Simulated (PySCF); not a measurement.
# CH₆B₂O₂: spin-spin couplings at several levels of theory

Aim: compute the spin-spin couplings of CH₆B₂O₂ (`BOBOC`) at several levels, and see how far they spread and what each costs.

The runs use PySCF 2.14.0, with density-fitted response routines of our own; the level of theory stands in each step. All values are computed, except where a source is named. Atoms are numbered from 0 throughout.

### 1 Starting geometry

11 atoms, charge 0, multiplicity 1; geometry from: PBE0-D3(BJ)/def2-SVP.

Bonds of the start (Å): B0–O1 1.33, O1–B2 1.35, B2–O3 1.35, O3–C4 1.40, B0–H5 1.21, B0–H6 1.21, B2–H7 1.21, C4–H8 1.10, C4–H9 1.10, C4–H10 1.10.

### 2 Indirect couplings: LDA/pcJ-1

What the job is given:

```
{"job": {"kind": "j", "xc": "LDA", "basis": "pcJ-1"}, "charge": 0, "multiplicity": 1}
B      1.758159    -0.581538     0.413118
O      0.627073    -0.055459    -0.056352
B     -0.438959     0.532695    -0.644572
O     -1.702454     0.235397    -0.283457
C     -2.041715    -0.691030     0.715918
H      2.300307    -0.056077     1.361654
H      2.203175    -1.581409    -0.108413
H     -0.270360     1.351617    -1.512738
H     -1.193269    -0.925066     1.377978
H     -2.859048    -0.273079     1.321801
H     -2.397138    -1.626688     0.255658
```

Level: LDA/pcJ-1 indirect spin-spin coupling, non-relativistic, gas phase.

On the command line:

```bash
> OMP_NUM_THREADS=1 python probes_run.py task.json out
```

This one command runs all jobs of the session in turn.

What it wrote:

```text
coarse grid: 9152 points
cycle   1  E = -239.7450210819  dE =  3.839e-01  |g| = 8.898e-01  |ddm| = 2.545e+00
cycle   2  E = -239.1423421975  dE =  6.027e-01  |g| = 1.973e+00  |ddm| = 2.167e+00
cycle   3  E = -239.8788871403  dE = -7.365e-01  |g| = 1.737e-01  |ddm| = 1.729e+00
cycle   4  E = -239.8840872947  dE = -5.200e-03  |g| = 1.070e-01  |ddm| = 1.709e-01
cycle   5  E = -239.8859358305  dE = -1.849e-03  |g| = 4.986e-02  |ddm| = 8.047e-02
cycle   6  E = -239.8863674503  dE = -4.316e-04  |g| = 1.229e-02  |ddm| = 3.389e-02
cycle   7  E = -239.8863981705  dE = -3.072e-05  |g| = 2.473e-03  |ddm| = 8.861e-03
cycle   8  E = -239.8863995579  dE = -1.387e-06  |g| = 6.182e-04  |ddm| = 2.503e-03
final grid: 88272 points
cycle   9  E = -239.9473930227  dE = -1.720e-04  |g| = 4.284e-03  |ddm| = 1.620e-02
cycle  10  E = -239.9473907544  dE =  2.268e-06  |g| = 4.578e-03  |ddm| = 5.274e-03
cycle  11  E = -239.9473942455  dE = -3.491e-06  |g| = 2.131e-03  |ddm| = 4.351e-03
cycle  12  E = -239.9473949336  dE = -6.881e-07  |g| = 7.107e-04  |ddm| = 1.339e-03
cycle  13  E = -239.9473950370  dE = -1.034e-07  |g| = 9.514e-05  |ddm| = 4.140e-04
cycle  14  E = -239.9473950388  dE = -1.785e-09  |g| = 4.532e-05  |ddm| = 9.556e-05
cycle  15  E = -239.9473950391  dE = -3.354e-10  |g| = 9.955e-06  |ddm| = 2.810e-05
converged SCF energy = -239.9473950391

Indirect spin-spin couplings (Hz)
  i      j    bonds     total        FC       PSO       DSO        SD
  0 B    1 O    1    -15.246   -22.121     7.305    -0.093    -0.337
  0 B    2 B    2      4.840     5.017     0.094    -0.331     0.060
  0 B    3 O    3      0.270     0.159     0.010     0.073     0.028
  0 B    5 H    1    122.073   122.108    -1.199     0.661     0.503
  0 B    6 H    1    122.148   122.183    -1.201     0.662     0.504
  0 B    7 H    3      0.397     0.439     0.482    -0.553     0.030
  0 B    8 H    5      0.207     0.126    -0.128     0.140     0.068
  1 O    2 B    1    -20.294   -24.340     4.553    -0.160    -0.346
  1 O    4 C    3     -3.291    -3.488     0.203    -0.005         -
  1 O    5 H    2     -5.409    -6.443     0.906     0.128         -
  1 O    6 H    2     -5.020    -6.053     0.904     0.129         -
  1 O    7 H    2    -14.892   -15.384     0.391     0.101         -
  1 O    9 H    4      0.345     0.252    -0.073     0.166         -
  1 O   10 H    4      0.254     0.190    -0.013     0.078         -
  2 B    3 O    1      2.651    -2.344     5.532    -0.146    -0.390
  2 B    4 C    2     -1.652    -1.461    -0.071    -0.120    -0.001
  2 B    5 H    3      0.427     0.431     0.460    -0.488     0.025
  2 B    6 H    3      0.231     0.235     0.441    -0.471     0.026
  2 B    7 H    1    153.038   152.564    -1.224     1.254     0.444
  2 B    8 H    3      3.991     4.291    -0.208    -0.054    -0.037
  2 B    9 H    3      4.154     4.173     0.687    -0.711     0.005
  2 B   10 H    3      0.573     0.667     0.418    -0.514     0.001
  3 O    4 C    1     23.870    25.318    -1.346    -0.102         -
  3 O    7 H    2    -28.318   -28.800     0.395     0.087         -
  3 O    8 H    2     -0.505     0.251    -0.925     0.169         -
  3 O    9 H    2     -7.772    -7.140    -0.755     0.123         -
  3 O   10 H    2     -4.102    -3.386    -0.855     0.139         -
  4 C    7 H    3      4.774     4.842     0.463    -0.532         -
  4 C    8 H    1    107.949   106.872     0.283     0.795         -
  4 C    9 H    1    115.748   114.754     0.283     0.711         -
  4 C   10 H    1    113.153   112.116     0.311     0.726         -
  5 H    6 H    2     15.658    15.673     1.934    -1.949         -
  5 H    7 H    4     -1.317    -1.195     0.908    -1.030         -
  5 H   10 H    6      0.215     0.307     0.718    -0.810         -
  6 H    7 H    4     -1.338    -1.215     0.890    -1.012         -
  6 H   10 H    6      0.169     0.236     0.205    -0.272         -
  7 H    8 H    4     -0.589    -0.422     1.507    -1.675         -
  7 H    9 H    4     -0.827    -0.718     1.533    -1.642         -
  7 H   10 H    4     -1.102    -0.980     1.464    -1.586         -
  8 H    9 H    2     -7.134    -7.138     2.428    -2.424         -
  8 H   10 H    2     -7.439    -7.462     2.380    -2.357         -
  9 H   10 H    2     -8.571    -8.571     2.550    -2.550         -
```

It took 16 s on 1 thread of Arm Neoverse V1, shared host; peak memory 0.62 GiB.

A choice of the couplings up to four bonds, sorted by the number of bonds, with means over like pairs; isotopes 11B, 13C, 1H, 17O:

```
 pair  bonds  J (Hz)  Fermi contact (Hz)  dihedral (°)
B2–H7      1   153.0               152.6             –
B0–H5      1   122.1               122.1             –
C4–H8      1   112.3               111.2             –
O3–C4      1    23.9                25.3             –
O1–B2      1   -20.3               -24.3             –
B0–O1      1   -15.2               -22.1             –
B2–O3      1     2.7                -2.3             –
O3–H7      2   -28.3               -28.8             –
H5–H6      2    15.7                15.7             –
O1–H7      2   -14.9               -15.4             –
H8–H9      2    -7.7                -7.7             –
O1–H5      2    -5.2                -6.2             –
B0–B2      2     4.8                 5.0             –
O3–H8      2    -4.1                -3.4             –
B2–C4      2    -1.7                -1.5             –
C4–H7      3     4.8                 4.8          -180
O1–C4      3    -3.3                -3.5             0
B2–H8      3     2.9                 3.0             –
H5–H7      4    -1.3                -1.2             –
```

Means hide unlike values in this fixed geometry: O3–H8 from -7.8 to -0.5 Hz. They hold only if the pairs exchange fast.

The spin-dipole term was solved for some atoms only; pairs without it lack that part.

The response was solved for the nuclei of B, C, H alone, so couplings that need other nuclei can be missing.

Quadrupole couplings from the field gradients of the same density:

```csv
atom,isotope,eQq/h (MHz),η
O3,17O,-9.026,0.11
O1,17O,-5.170,0.66
B0,11B,4.063,0.50
B2,11B,2.488,0.85
```

### 3 Indirect couplings: PBE/pcJ-1

The job, as its differences from that of step 2:

```diff
@@ -1,2 +1,2 @@
-{"job": {"kind": "j", "xc": "LDA", "basis": "pcJ-1"}, "charge": 0, "multiplicity": 1}
+{"job": {"kind": "j", "xc": "PBE", "basis": "pcJ-1"}, "charge": 0, "multiplicity": 1}
 B      1.758159    -0.581538     0.413118
```

With the program's defaults for keys left out, this is: PBE/pcJ-1 indirect spin-spin coupling, non-relativistic, gas phase.

What it wrote:

```text
coarse grid: 9152 points
cycle   1  E = -241.4670507400  dE =  4.036e-01  |g| = 8.830e-01  |ddm| = 2.552e+00
cycle   2  E = -240.9035537596  dE =  5.635e-01  |g| = 1.914e+00  |ddm| = 2.131e+00
cycle   3  E = -241.5989404067  dE = -6.954e-01  |g| = 1.716e-01  |ddm| = 1.698e+00
cycle   4  E = -241.6041282529  dE = -5.188e-03  |g| = 1.019e-01  |ddm| = 1.635e-01
cycle   5  E = -241.6057739568  dE = -1.646e-03  |g| = 4.616e-02  |ddm| = 7.711e-02
cycle   6  E = -241.6061474078  dE = -3.735e-04  |g| = 1.123e-02  |ddm| = 3.188e-02
cycle   7  E = -241.6061740900  dE = -2.668e-05  |g| = 2.180e-03  |ddm| = 8.240e-03
cycle   8  E = -241.6061751714  dE = -1.081e-06  |g| = 5.652e-04  |ddm| = 2.229e-03
final grid: 88272 points
cycle   9  E = -241.6701777497  dE = -1.855e-04  |g| = 1.721e-02  |ddm| = 2.182e-02
cycle  10  E = -241.6700458798  dE =  1.319e-04  |g| = 3.239e-02  |ddm| = 2.343e-02
cycle  11  E = -241.6702241738  dE = -1.783e-04  |g| = 3.278e-03  |ddm| = 1.783e-02
cycle  12  E = -241.6702263391  dE = -2.165e-06  |g| = 1.157e-03  |ddm| = 3.562e-03
cycle  13  E = -241.6702265587  dE = -2.196e-07  |g| = 5.541e-04  |ddm| = 7.905e-04
cycle  14  E = -241.6702266110  dE = -5.234e-08  |g| = 1.426e-04  |ddm| = 3.690e-04
cycle  15  E = -241.6702266155  dE = -4.499e-09  |g| = 1.758e-05  |ddm| = 1.163e-04
cycle  16  E = -241.6702266156  dE = -6.446e-11  |g| = 4.997e-06  |ddm| = 1.550e-05
converged SCF energy = -241.6702266156

Indirect spin-spin couplings (Hz)
  i      j    bonds     total        FC       PSO       DSO        SD
  0 B    1 O    1    -19.770   -26.071     6.813    -0.094    -0.418
  0 B    2 B    2      5.514     5.626     0.151    -0.332     0.070
  0 B    3 O    3      0.167     0.055     0.006     0.073     0.034
  0 B    5 H    1    146.564   146.486    -1.155     0.655     0.578
  0 B    6 H    1    146.519   146.441    -1.157     0.656     0.579
  0 B    7 H    3      1.565     1.591     0.493    -0.553     0.034
  0 B    8 H    5      0.220     0.137    -0.131     0.141     0.074
  1 O    2 B    1    -23.907   -27.729     4.359    -0.161    -0.377
  1 O    4 C    3     -3.439    -3.618     0.184    -0.005         -
  1 O    5 H    2     -6.313    -7.311     0.870     0.128         -
  1 O    6 H    2     -5.860    -6.856     0.868     0.129         -
  1 O    7 H    2    -16.236   -16.721     0.383     0.101         -
  1 O    9 H    4      0.288     0.201    -0.078     0.166         -
  1 O   10 H    4      0.159     0.097    -0.016     0.078         -
  2 B    3 O    1      0.305    -4.443     5.315    -0.146    -0.420
  2 B    4 C    2     -2.367    -2.192    -0.049    -0.119    -0.006
  2 B    5 H    3      1.324     1.321     0.464    -0.489     0.027
  2 B    6 H    3      1.109     1.108     0.445    -0.471     0.028
  2 B    7 H    1    181.943   181.405    -1.216     1.245     0.509
  2 B    8 H    3      4.487     4.782    -0.204    -0.053    -0.038
  2 B    9 H    3      5.238     5.251     0.691    -0.712     0.007
  2 B   10 H    3      1.537     1.631     0.421    -0.514    -0.001
  3 O    4 C    1     23.399    24.502    -1.000    -0.102         -
  3 O    7 H    2    -30.485   -30.961     0.390     0.087         -
  3 O    8 H    2     -1.136    -0.429    -0.877     0.170         -
  3 O    9 H    2     -9.140    -8.549    -0.715     0.123         -
  3 O   10 H    2     -5.080    -4.410    -0.809     0.139         -
  4 C    7 H    3      5.876     5.940     0.468    -0.532         -
  4 C    8 H    1    130.522   129.511     0.223     0.788         -
  4 C    9 H    1    139.503   138.560     0.238     0.705         -
  4 C   10 H    1    136.415   135.433     0.262     0.720         -
  5 H    6 H    2     18.905    18.925     1.934    -1.954         -
  5 H    7 H    4     -1.835    -1.716     0.911    -1.031         -
  5 H   10 H    6      0.201     0.292     0.720    -0.810         -
  6 H    7 H    4     -1.865    -1.745     0.893    -1.013         -
  7 H    8 H    4     -0.742    -0.577     1.510    -1.675         -
  7 H    9 H    4     -1.105    -0.999     1.537    -1.643         -
  7 H   10 H    4     -1.553    -1.434     1.468    -1.587         -
  8 H    9 H    2    -10.058   -10.062     2.438    -2.433         -
  8 H   10 H    2    -10.340   -10.363     2.389    -2.366         -
  9 H   10 H    2    -11.639   -11.640     2.557    -2.557         -
```

It took 20 s on 1 thread of Arm Neoverse V1, shared host; peak memory 0.61 GiB.

Key values: J(B2,H7) 181.9 Hz, J(B0,H5) 146.5 Hz, J(C4,H8) 135.5 Hz (means over like pairs).

### 4 Spin-spin couplings: KT2/pcJ-1

The job, as its differences from that of step 3:

```diff
@@ -1,2 +1,2 @@
-{"job": {"kind": "j", "xc": "PBE", "basis": "pcJ-1"}, "charge": 0, "multiplicity": 1}
+{"job": {"kind": "j", "xc": "KT2", "basis": "pcJ-1"}, "charge": 0, "multiplicity": 1}
 B      1.758159    -0.581538     0.413118
```

Level: KT2/pcJ-1 indirect spin-spin coupling, non-relativistic, gas phase.

What it wrote:

```text
coarse grid: 9152 points
cycle   1  E = -245.6091483199  dE =  4.424e-01  |g| = 9.656e-01  |ddm| = 2.531e+00
cycle   2  E = -244.9635790616  dE =  6.456e-01  |g| = 2.011e+00  |ddm| = 2.287e+00
cycle   3  E = -245.7665108243  dE = -8.029e-01  |g| = 1.709e-01  |ddm| = 1.861e+00
cycle   4  E = -245.7718525412  dE = -5.342e-03  |g| = 1.033e-01  |ddm| = 1.802e-01
cycle   5  E = -245.7736313929  dE = -1.779e-03  |g| = 4.285e-02  |ddm| = 7.743e-02
cycle   6  E = -245.7739600405  dE = -3.286e-04  |g| = 1.077e-02  |ddm| = 3.097e-02
cycle   7  E = -245.7739858802  dE = -2.584e-05  |g| = 1.958e-03  |ddm| = 8.761e-03
cycle   8  E = -245.7739867014  dE = -8.212e-07  |g| = 6.828e-04  |ddm| = 2.431e-03
final grid: 88272 points
cycle   9  E = -245.8517546837  dE = -8.045e-04  |g| = 1.723e-02  |ddm| = 3.209e-02
cycle  10  E = -245.8517110228  dE =  4.366e-05  |g| = 1.961e-02  |ddm| = 2.298e-02
cycle  11  E = -245.8517791958  dE = -6.817e-05  |g| = 7.016e-03  |ddm| = 1.840e-02
cycle  12  E = -245.8517876095  dE = -8.414e-06  |g| = 1.997e-03  |ddm| = 4.547e-03
cycle  13  E = -245.8517884948  dE = -8.853e-07  |g| = 3.712e-04  |ddm| = 1.331e-03
cycle  14  E = -245.8517885242  dE = -2.942e-08  |g| = 1.695e-04  |ddm| = 3.937e-04
cycle  15  E = -245.8517885292  dE = -4.927e-09  |g| = 4.069e-05  |ddm| = 1.080e-04
cycle  16  E = -245.8517885295  dE = -3.357e-10  |g| = 4.910e-06  |ddm| = 3.677e-05
converged SCF energy = -245.8517885295

Indirect spin-spin couplings (Hz)
  i      j    bonds     total        FC       PSO       DSO        SD
  0 B    1 O    1    -10.009   -15.749     6.259    -0.094    -0.424
  0 B    2 B    2      3.046     3.122     0.184    -0.333     0.073
  0 B    3 O    3      0.368     0.260     0.004     0.073     0.031
  0 B    5 H    1    155.291   155.269    -1.093     0.640     0.475
  0 B    6 H    1    155.226   155.205    -1.095     0.641     0.475
  0 B    7 H    3      0.825     0.855     0.496    -0.555     0.028
  0 B    8 H    5      0.215     0.142    -0.136     0.142     0.066
  1 O    2 B    1    -14.006   -17.513     4.045    -0.161    -0.377
  1 O    4 C    3     -3.131    -3.300     0.174    -0.005         -
  1 O    5 H    2     -7.208    -8.164     0.827     0.129         -
  1 O    6 H    2     -6.634    -7.589     0.825     0.130         -
  1 O    7 H    2    -19.458   -19.926     0.365     0.103         -
  1 O    8 H    4      0.269     0.368     0.115    -0.214         -
  1 O    9 H    4      0.468     0.381    -0.080     0.166         -
  1 O   10 H    4      0.313     0.252    -0.019     0.079         -
  2 B    3 O    1      8.368     4.035     4.895    -0.146    -0.415
  2 B    4 C    2     -2.704    -2.548    -0.031    -0.120    -0.004
  2 B    5 H    3      0.844     0.844     0.466    -0.490     0.024
  2 B    6 H    3      0.552     0.554     0.446    -0.473     0.024
  2 B    7 H    1    198.136   197.662    -1.185     1.227     0.431
  2 B    8 H    3      4.574     4.852    -0.191    -0.054    -0.033
  2 B    9 H    3      5.411     5.423     0.694    -0.714     0.008
  2 B   10 H    3      0.941     1.034     0.427    -0.515    -0.004
  3 O    4 C    1     26.409    27.480    -0.969    -0.102         -
  3 O    7 H    2    -35.811   -36.268     0.370     0.088         -
  3 O    8 H    2      0.089     0.790    -0.872     0.171         -
  3 O    9 H    2    -10.377    -9.802    -0.699     0.125         -
  3 O   10 H    2     -5.305    -4.657    -0.788     0.140         -
  4 C    7 H    3      6.248     6.310     0.472    -0.534         -
  4 C    8 H    1    136.777   135.819     0.184     0.774         -
  4 C    9 H    1    148.387   147.508     0.190     0.689         -
  4 C   10 H    1    144.530   143.612     0.213     0.704         -
  5 H    6 H    2     26.386    26.408     1.951    -1.974         -
  5 H    7 H    4     -2.304    -2.182     0.914    -1.036         -
  5 H   10 H    6      0.242     0.334     0.722    -0.814         -
  6 H    7 H    4     -2.353    -2.230     0.896    -1.018         -
  7 H    8 H    4     -1.125    -0.959     1.515    -1.682         -
  7 H    9 H    4     -1.527    -1.420     1.542    -1.650         -
  7 H   10 H    4     -2.085    -1.964     1.473    -1.593         -
  8 H    9 H    2    -14.110   -14.106     2.457    -2.461         -
  8 H   10 H    2    -14.348   -14.362     2.408    -2.394         -
  9 H   10 H    2    -15.860   -15.853     2.579    -2.586         -
```

Wall time 20 s (1 thread of Arm Neoverse V1, shared host); peak memory 0.61 GiB.

This run: J(B2,H7) 198.1 Hz, J(B0,H5) 155.3 Hz, J(C4,H8) 143.2 Hz (means over like pairs).

### 5 Spin-spin couplings: PBE0/pcJ-1

The job, as its differences from that of step 4:

```diff
@@ -1,2 +1,2 @@
-{"job": {"kind": "j", "xc": "KT2", "basis": "pcJ-1"}, "charge": 0, "multiplicity": 1}
+{"job": {"kind": "j", "xc": "PBE0", "basis": "pcJ-1"}, "charge": 0, "multiplicity": 1}
 B      1.758159    -0.581538     0.413118
```

Level: PBE0/pcJ-1 indirect spin-spin coupling, non-relativistic, gas phase.

What it wrote:

```text
coarse grid: 9152 points
cycle   1  E = -241.5424303708  dE =  4.611e-01  |g| = 7.505e-01  |ddm| = 2.492e+00
cycle   2  E = -241.4012036527  dE =  1.412e-01  |g| = 1.170e+00  |ddm| = 1.182e+00
cycle   3  E = -241.6392569446  dE = -2.381e-01  |g| = 6.142e-02  |ddm| = 7.909e-01
cycle   4  E = -241.6397616090  dE = -5.047e-04  |g| = 3.805e-02  |ddm| = 5.282e-02
cycle   5  E = -241.6399901602  dE = -2.286e-04  |g| = 1.292e-02  |ddm| = 2.474e-02
cycle   6  E = -241.6400177669  dE = -2.761e-05  |g| = 1.951e-03  |ddm| = 7.498e-03
cycle   7  E = -241.6400185989  dE = -8.321e-07  |g| = 3.509e-04  |ddm| = 1.536e-03
final grid: 88272 points
cycle   8  E = -241.6876604952  dE = -1.187e-04  |g| = 1.077e-02  |ddm| = 1.589e-02
cycle   9  E = -241.6876424489  dE =  1.805e-05  |g| = 1.490e-02  |ddm| = 1.148e-02
cycle  10  E = -241.6876789345  dE = -3.649e-05  |g| = 1.138e-03  |ddm| = 7.694e-03
cycle  11  E = -241.6876791861  dE = -2.516e-07  |g| = 3.782e-04  |ddm| = 1.106e-03
cycle  12  E = -241.6876792145  dE = -2.838e-08  |g| = 1.038e-04  |ddm| = 2.447e-04
cycle  13  E = -241.6876792164  dE = -1.848e-09  |g| = 3.612e-05  |ddm| = 7.233e-05
cycle  14  E = -241.6876792166  dE = -2.282e-10  |g| = 7.114e-06  |ddm| = 2.531e-05
converged SCF energy = -241.6876792166

Indirect spin-spin couplings (Hz)
  i      j    bonds     total        FC       PSO       DSO        SD
  0 B    1 O    1    -23.742   -29.830     6.493    -0.094    -0.311
  0 B    2 B    2      5.877     5.927     0.196    -0.333     0.087
  0 B    3 O    3      0.200     0.111    -0.008     0.073     0.025
  0 B    5 H    1    148.367   148.341    -1.132     0.643     0.514
  0 B    6 H    1    148.264   148.239    -1.133     0.644     0.514
  0 B    7 H    3      1.313     1.341     0.497    -0.555     0.029
  0 B    8 H    5      0.191     0.113    -0.130     0.142     0.065
  1 O    2 B    1    -27.885   -31.659     4.230    -0.161    -0.295
  1 O    4 C    3     -3.143    -3.313     0.175    -0.005         -
  1 O    5 H    2     -6.244    -7.167     0.796     0.127         -
  1 O    6 H    2     -5.756    -6.677     0.792     0.129         -
  1 O    7 H    2    -15.788   -16.238     0.348     0.102         -
  1 O    9 H    4      0.274     0.191    -0.083     0.166         -
  1 O   10 H    4      0.162     0.103    -0.019     0.079         -
  2 B    3 O    1     -4.753    -9.549     5.275    -0.146    -0.332
  2 B    4 C    2     -2.793    -2.627    -0.037    -0.120    -0.010
  2 B    5 H    3      1.154     1.151     0.468    -0.490     0.025
  2 B    6 H    3      0.931     0.930     0.449    -0.473     0.025
  2 B    7 H    1    183.012   182.539    -1.223     1.229     0.466
  2 B    8 H    3      4.311     4.592    -0.191    -0.055    -0.035
  2 B    9 H    3      5.116     5.130     0.692    -0.713     0.007
  2 B   10 H    3      1.434     1.529     0.425    -0.515    -0.005
  3 O    4 C    1     18.569    19.763    -1.091    -0.102         -
  3 O    7 H    2    -29.141   -29.598     0.370     0.087         -
  3 O    8 H    2     -0.950    -0.240    -0.880     0.170         -
  3 O    9 H    2     -8.852    -8.256    -0.719     0.123         -
  3 O   10 H    2     -4.930    -4.268    -0.802     0.139         -
  4 C    7 H    3      5.715     5.775     0.472    -0.533         -
  4 C    8 H    1    135.766   134.770     0.217     0.779         -
  4 C    9 H    1    144.193   143.268     0.228     0.697         -
  4 C   10 H    1    141.227   140.262     0.252     0.712         -
  5 H    6 H    2     19.896    19.924     1.937    -1.965         -
  5 H    7 H    4     -1.513    -1.391     0.912    -1.033         -
  6 H    7 H    4     -1.538    -1.416     0.893    -1.016         -
  7 H    8 H    4     -0.783    -0.618     1.512    -1.678         -
  7 H    9 H    4     -1.056    -0.948     1.539    -1.647         -
  7 H   10 H    4     -1.437    -1.316     1.469    -1.590         -
  8 H    9 H    2    -12.219   -12.208     2.441    -2.452         -
  8 H   10 H    2    -12.299   -12.306     2.392    -2.385         -
  9 H   10 H    2    -13.577   -13.563     2.561    -2.575         -
```

It took 26 s on 1 thread of Arm Neoverse V1, shared host; peak memory 0.83 GiB.

Key values: J(B2,H7) 183.0 Hz, J(B0,H5) 148.3 Hz, J(C4,H8) 140.4 Hz (means over like pairs).

(Continued in part 2 of 3.)
